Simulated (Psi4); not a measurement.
# C4F6 (SMILES FC1=C(F)C(F)(F)C1(F)F): M06-L/def2-SVP

Aim: the vertical ionisation energy of C4F6 at M06-L/def2-SVP, from 2 runs. 

The calculation is run with Psi4 1.11.

1 further run of the same task is left out (it didn't finish).

**1. Starting point**

The species is C4F6 (10 atoms), meant as a singlet with charge 0. SMILES: `FC1=C(F)C(F)(F)C1(F)F`. The coordinates come from a PBE0-D4/def2-TZVP relaxation.

Bond lengths: F1–C2 1.301 Å, C2–C3 1.334 Å, C3–F4 1.301 Å, C3–C5 1.496 Å, C5–F6 1.340 Å, C5–F7 1.340 Å, C2–C8 1.496 Å, C5–C8 1.568 Å, C8–F9 1.340 Å, C8–F10 1.340 Å. Some angles: F1–C2–C3 135.0°, F1–C2–C8 130.6°, C3–C2–C8 94.5°, C2–C3–F4 135.0°, C2–C3–C5 94.5°, F4–C3–C5 130.6°, C3–C5–F6 116.5°, C3–C5–F7 116.5°, C3–C5–C8 85.5°, F6–C5–F7 107.6°.

**2. Energy and gradient at M06-L/def2-SVP**

The input, c4f6.dat:

```
memory 2.2 GB

molecule {
  0 1
  F     -0.13628705    -4.37704034     1.44305156
  C     -0.16542662    -2.09721805     0.52351083
  C     -1.14579764    -1.01765531    -1.53339937
  F     -2.46786894    -1.80952615    -3.44886356
  C     -0.18375697     1.56633729    -0.90618037
  F     -1.93069539     3.34194286    -0.44748715
  F      1.51512571     2.55768762    -2.50180842
  C      0.96842795     0.29778304     1.51055258
  F      0.05028561     1.16108553     3.70754817
  F      3.49595554     0.37660352     1.65305682
  units bohr
  symmetry c1
}

set globals {
  basis                def2-SVP
  puream               true
  e_convergence        1e-09
  d_convergence        1e-08
  scf_type             pk
  dft_radial_points    99
  dft_spherical_points 590
}

e = gradient("m06-l")
```

Command:

```console
$ psi4 -i c4f6.dat -o c4f6.out -n 1
```

c4f6.out:

```text
[...]
  Running in c1 symmetry.
[...]
  Nuclear repulsion =  597.085670754075636
[...]
  Multiplicity = 1
[...]
  Nalpha       = 39
  Nbeta        = 39
[...]
    Number of basis functions: 140
[...]
   @RKS iter   1:  -750.60924078579751    2.52476e-01   4.04327e-03 DIIS/ADIIS
[...]
   @RKS iter  12:  -750.73412865444720   -2.95586e-12   2.66350e-09 DIIS
[...]
  @RKS Final Energy:  -750.73412865444720
   => Energetics <=
    Nuclear Repulsion Energy =            597.0856707540756361
    One-Electron Energy =               -2226.9912315231790672
    Two-Electron Energy =                 963.6135032316344677
    DFT Exchange-Correlation Energy =     -84.4420711169782550
    Empirical Dispersion Energy =           0.0000000000000000
    VV10 Nonlocal Energy =                  0.0000000000000000
    Total Energy =                       -750.7341286544472041
[...]
 Multipole Moments:
 ------------------------------------------------------------------------------------
     Multipole            Electronic (a.u.)      Nuclear  (a.u.)        Total (a.u.)
 ------------------------------------------------------------------------------------
 L = 1.  Multiply by 2.5417464519 to convert [e a0] to [Debye]
 Dipole X            :         -0.0066211           -0.1947142           -0.2013353
 Dipole Y            :         -0.0157726           -0.4625295           -0.4783021
 Dipole Z            :         -0.0051385           -0.1499575           -0.1550960
 Magnitude           :                                                    0.5416305
[...]
  -Total Gradient:
     Atom            X                  Y                   Z
    ------   -----------------  -----------------  -----------------
       1       -0.000138619748     0.004056925313    -0.001780216133
       2       -0.004539127535    -0.002889707765    -0.006502543593
       3       -0.000004030600    -0.007888411303     0.003007842677
       4        0.002389537668     0.001280552214     0.003514169866
       5       -0.000784597855     0.007214430846    -0.004051598163
       6        0.001978218206    -0.001389483354    -0.001423985280
       7       -0.002486665898    -0.000375107610     0.001243046435
       8        0.004448445571     0.001473280941     0.006862102807
       9        0.001816276637    -0.001215877591    -0.001754365686
      10       -0.002650084854    -0.000198305791     0.000908418856
[...]
```

Wall time 64 s (1 thread of Intel Xeon 6975P-C (Granite Rapids), shared host); peak memory 1.1 GiB.

**3. The doublet cation: the energy at UM06-L/def2-SVP**

The input, c4f6.inp:

```
memory 2.2 GB

molecule mol {
  1 2
  F
  C 1 1.300958
  C 2 1.334268 1 134.97406
  F 3 1.300951 2 134.97424 1 -0.00045
  C 3 1.49636 4 130.55078 2 -179.99845
  F 5 1.340289 3 116.49619 4 64.37957
  F 5 1.340293 6 107.59813 3 132.92868
  C 2 1.496356 1 130.55089 3 -179.99437
  F 8 1.340299 2 116.49488 1 -64.37534
  F 8 1.340283 9 107.59815 2 -132.92858
  units angstrom
  symmetry c1
  no_reorient
  no_com
}

set reference uks
set puream true
set e_convergence 1e-09
set d_convergence 1e-08
set scf_type pk
set dft_radial_points 99
set dft_spherical_points 590
set maxiter 100

result, w = energy("m06-l/def2-SVP", return_wfn=True)
oeprop(w, "MULLIKEN_CHARGES", "MAYER_INDICES", "DIPOLE", title="M06-L")
print_variables()
```

Command:

```console
$ psi4 -i c4f6.inp -o c4f6.out -n 1
```

c4f6.out:

```text
[...]
  Running in c1 symmetry.
[...]
  Nuclear repulsion =  597.085645377718492
[...]
  Multiplicity = 2
[...]
  Nalpha       = 39
  Nbeta        = 38
[...]
    Number of basis functions: 140
[...]
   @UKS iter   1:  -750.24269976359665    6.19016e-01   3.25243e-03 DIIS/ADIIS
[...]
   @UKS iter  19:  -750.32228413275084    3.52429e-12   5.56407e-09 DIIS
[...]
   @S^2 Observed:                7.520235364E-01
[...]
  @UKS Final Energy:  -750.32228413275084
   => Energetics <=
    Nuclear Repulsion Energy =            597.0856453777184925
    One-Electron Energy =               -2208.2052619349733504
    Two-Electron Energy =                 944.7610368486213019
    DFT Exchange-Correlation Energy =     -83.9637044241172390
    Empirical Dispersion Energy =           0.0000000000000000
    VV10 Nonlocal Energy =                  0.0000000000000000
    Total Energy =                       -750.3222841327508377
[...]
 Multipole Moments:
 ------------------------------------------------------------------------------------
     Multipole            Electronic (a.u.)      Nuclear  (a.u.)        Total (a.u.)
 ------------------------------------------------------------------------------------
 L = 1.  Multiply by 2.5417464519 to convert [e a0] to [Debye]
 Dipole X            :         -0.0000019            0.0000241            0.0000222
 Dipole Y            :         -0.7193578           -0.3701964           -1.0895542
 Dipole Z            :         -0.7199922           -0.3705253           -1.0905175
 Magnitude           :                                                    1.5415436
[...]
  Mulliken Charges: (a.u.)
   Center  Symbol    Alpha    Beta     Spin     Total
       1     F     4.57301  4.45103  0.12197 -0.02404
       2     C     2.98280  2.65964  0.32316  0.35756
       3     C     2.98280  2.65964  0.32316  0.35757
       4     F     4.57300  4.45103  0.12197 -0.02403
       5     C     2.76122  2.78735 -0.02613  0.45142
       6     F     4.59148  4.55099  0.04049 -0.14247
       7     F     4.59149  4.55099  0.04050 -0.14248
       8     C     2.76122  2.78735 -0.02613  0.45142
       9     F     4.59149  4.55099  0.04050 -0.14249
      10     F     4.59148  4.55099  0.04049 -0.14246
[...]
```

Wall time 1.8 min (1 thread of Intel Xeon 6975P-C (Granite Rapids), shared host); peak memory 1.1 GiB.

**4. Results**

Level: M06-L/def2-SVP.

| quantity | value |
| --- | --- |
| singlet C4F6: total energy | -750.73413 Eh |
| singlet C4F6: dipole moment | 1.38 D |
| singlet C4F6: HOMO energy | -7.84 eV |
| singlet C4F6: LUMO energy | -1.55 eV |
| singlet C4F6: HOMO–LUMO gap | 6.28 eV |
| singlet C4F6: largest force on an atom | 0.434 eV/Å |
| doublet cation: total energy | -750.32228 Eh |
| doublet cation: HOMO energy (highest over α and β) | -14.54 eV |
| doublet cation: LUMO energy (lowest over α and β) | -14.53 eV |
| doublet cation: ⟨S²⟩ | 0.752 |
| vertical ionisation energy (to the doublet cation) | 11.207 eV |

The vertical ionisation energy comes to 11.21 eV (1081 kJ/mol). The largest force (singlet C4F6) is 0.43 eV/Å: the shape isn't a stationary point for this species at this level. −ε(HOMO) before ionisation, 7.84 eV, is 3.37 eV below this ionisation energy.
